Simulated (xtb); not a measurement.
**C2H4ClGeSe− (SMILES Cl/C=[CH]\[GeH2][Se-]) at GFN1-xTB**

What is the energy change on altering one bond length of C2H4ClGeSe− at GFN1-xTB? 

The calculation is run with xtb 6.7.1.

2 further runs of the same task are left out: 2 set aside as unsound or not needed.

## 1. The structure to begin with

The species is C2H4ClGeSe− (9 atoms), meant as a singlet with charge -1. As SMILES, `Cl/C=[CH]\[GeH2][Se-]`. The shape comes from GFN2-xTB, which is rough for such elements, and wasn't checked as a minimum. This is one conformer, not always the lowest.

Bond lengths: Cl1–C2 1.723 Å, C2–C3 1.316 Å, C3–Ge4 1.973 Å, Ge4–Se5 2.233 Å, C2–H6 1.083 Å, C3–H7 1.084 Å, Ge4–H8 1.526 Å, Ge4–H9 1.536 Å. Some angles: Cl1–C2–C3 120.9°, C2–C3–Ge4 125.4°, C3–Ge4–Se5 113.9°, Cl1–C2–H6 112.4°, C3–C2–H6 126.7°, C2–C3–H7 116.7°, Ge4–C3–H7 117.7°, C3–Ge4–H8 107.5°, C3–Ge4–H9 102.5°, Se5–Ge4–H8 115.2°.

## 2. Energy and forces at GFN1-xTB

struc.tmol

```
$coord
     -2.274757822518      2.631651498415      2.824422460388  cl
      0.843460358465      2.078831017917      2.066302133711  c
      1.465898349395      0.318097598558      0.425245069825  c
     -0.936850623544     -1.741760569068     -1.544756620575  ge
     -2.018397576452     -0.035130008657     -5.248922181022  se
      2.124713568223      3.310970245696      3.082086617481  h
      3.460920013685      0.102952279270      0.017423274869  h
     -3.140989380785     -2.402106466057      0.194944147016  h
      0.476003113532     -4.263486698813     -1.816744901693  h
$end
```

The run is started by

```bash
$ xtb struc.tmol --gfn 1 --grad -c -1 | tee out.txt
```

What it wrote:

```text
* xtb version 6.7.1
[...]
          :  # basis functions                  46          :
[...]
          :  # electrons                        30          :
[...]
          :  Hamiltonian                  GFN1-xTB          :
[...]
          :  net charge                         -1          :
          :  unpaired electrons                  0          :
[...]
   *** convergence criteria satisfied after 14 iterations ***
[...]
         ::                     SUMMARY                     ::
         :::::::::::::::::::::::::::::::::::::::::::::::::::::
         :: total energy             -15.909393024197 Eh    ::
         :: gradient norm              0.033833957897 Eh/a0 ::
         :: HOMO-LUMO gap              2.446137140701 eV    ::
         ::.................................................::
         :: SCC energy               -16.027745689564 Eh    ::
         :: -> electrostatic           0.089288858973 Eh    ::
         :: repulsion energy           0.122603425415 Eh    ::
         :: dispersion energy         -0.004250760049 Eh    ::
         :: halogen bond corr.         0.000000000000 Eh    ::
         :: add. restraining           0.000000000000 Eh    ::
         :: total charge              -1.000000000000 e     ::
         :::::::::::::::::::::::::::::::::::::::::::::::::::::
[...]
        15        2.0000           -0.1755697              -4.7775 (HOMO)
        16                         -0.0856758              -2.3314 (LUMO)
[...]
     #   Z sym  total        # sym  WBO       # sym  WBO       # sym  WBO
 ---------------------------------------------------------------------------
     1  17 cl   1.100 --     2 c    0.943
     2   6 c    3.905 --     3 c    1.927     6 h    0.985     1 cl   0.943
     3   6 c    3.932 --     2 c    1.927     7 h    0.974     4 ge   0.905
     4  32 ge   4.823 --     5 se   1.974     8 h    0.946     9 h    0.945
                             3 c    0.905
     5  34 se   2.110 --     4 ge   1.974
     6   1 h    1.019 --     2 c    0.985
     7   1 h    1.011 --     3 c    0.974
     8   1 h    1.002 --     4 ge   0.946
     9   1 h    0.996 --     4 ge   0.945
 ---------------------------------------------------------------------------
[...]
          | TOTAL ENERGY              -15.909393024197 Eh   |
          | GRADIENT NORM               0.033833957897 Eh/α |
          | HOMO-LUMO GAP               2.446137140701 eV   |
           -------------------------------------------------
[...]
```

Standard error:

```text
normal termination of xtb
```

Wall time 0.055 s (1 thread of Intel Xeon Platinum 8259CL at 2.50GHz (Skylake/Cascade Lake), shared host).

## 3. The distorted shape, same level

.CHRG

```
-1
```

.UHF

```
0
```

input.xyz

```xyz
9

Cl    -1.542750     1.066604     1.225859
C      0.107340     0.774064     0.824679
C      0.436720    -0.157676    -0.043731
Ge    -0.834760    -1.247706    -1.086211
Se    -1.407090    -0.344596    -3.046371
H      1.124350     1.752090     1.630970
H      1.492440    -0.271526    -0.259541
H     -2.001140    -1.597146    -0.165601
H     -0.087110    -2.582146    -1.230141
```

The run is started by

```bash
$ xtb input.xyz --grad --json --gfn 1 > input.out 2> xtb.err
```

What it wrote:

```text
* xtb version 6.7.1
[...]
          :  # basis functions                  46          :
[...]
          :  # electrons                        30          :
[...]
          :  Hamiltonian                  GFN1-xTB          :
[...]
          :  net charge                         -1          :
          :  unpaired electrons                  0          :
[...]
   *** convergence criteria satisfied after 14 iterations ***
[...]
         ::                     SUMMARY                     ::
         :::::::::::::::::::::::::::::::::::::::::::::::::::::
         :: total energy             -15.841079989151 Eh    ::
         :: gradient norm              0.104052907698 Eh/a0 ::
         :: HOMO-LUMO gap              2.368231444544 eV    ::
         ::.................................................::
         :: SCC energy               -15.941966162162 Eh    ::
         :: -> electrostatic           0.088669477221 Eh    ::
         :: repulsion energy           0.105347998497 Eh    ::
         :: dispersion energy         -0.004461825486 Eh    ::
         :: halogen bond corr.         0.000000000000 Eh    ::
         :: add. restraining           0.000000000000 Eh    ::
         :: total charge              -1.000000000000 e     ::
         :::::::::::::::::::::::::::::::::::::::::::::::::::::
[...]
        15        2.0000           -0.1805072              -4.9119 (HOMO)
        16                         -0.0934763              -2.5436 (LUMO)
[...]
     #   Z sym  total        # sym  WBO       # sym  WBO       # sym  WBO
 ---------------------------------------------------------------------------
     1  17 Cl   1.149 --     2 C    0.974
     2   6 C    3.875 --     3 C    1.975     1 Cl   0.974     6 H    0.845
     3   6 C    3.933 --     2 C    1.975     7 H    0.973     4 Ge   0.844
     4  32 Ge   4.808 --     5 Se   1.970     8 H    0.943     9 H    0.941
                             3 C    0.844
     5  34 Se   2.109 --     4 Ge   1.970
     6   1 H    0.979 --     2 C    0.845
     7   1 H    1.017 --     3 C    0.973
     8   1 H    1.001 --     4 Ge   0.943
     9   1 H    0.992 --     4 Ge   0.941
 ---------------------------------------------------------------------------
[...]
          | TOTAL ENERGY              -15.841079989151 Eh   |
          | GRADIENT NORM               0.104052907698 Eh/α |
          | HOMO-LUMO GAP               2.368231444544 eV   |
           -------------------------------------------------
[...]
```

Standard error:

```text
normal termination of xtb
```

It took 0.05 s on 1 thread of Intel Xeon Platinum 8259CL at 2.50GHz (Skylake/Cascade Lake), shared host.

## 4. What came out

Level: GFN1-xTB.

| quantity | value |
| --- | --- |
| first shape: total energy | -15.90939 Eh |
| first shape: HOMO energy | -4.78 eV |
| first shape: LUMO energy | -2.33 eV |
| first shape: HOMO–LUMO gap | 2.45 eV |
| first shape: dispersion energy | -11.16 kJ/mol |
| first shape: largest force on an atom | 0.958 eV/Å |
| distorted shape: total energy | -15.84108 Eh |
| distorted shape: HOMO energy | -4.91 eV |
| distorted shape: LUMO energy | -2.54 eV |
| distorted shape: HOMO–LUMO gap | 2.37 eV |
| distorted shape: dispersion energy | -11.71 kJ/mol |
| distorted shape: largest force on an atom | 4.110 eV/Å |
| energy change with the C2–H6 bond stretched from 1.083 to 1.625 Å | 1.859 eV |

With the C2–H6 bond stretched from 1.083 to 1.625 Å the energy rises by 1.86 eV (43 kcal/mol). The first shape isn't relaxed at this level, so the change isn't measured from a minimum. The largest force (first shape) is 0.96 eV/Å: the shape isn't a stationary point for this species at this level. Mulliken charges (first shape) run from -0.30 on Ge4 to +0.06 on C2. Mulliken charges (distorted shape) run from -0.27 on Se5 to +0.08 on C2.
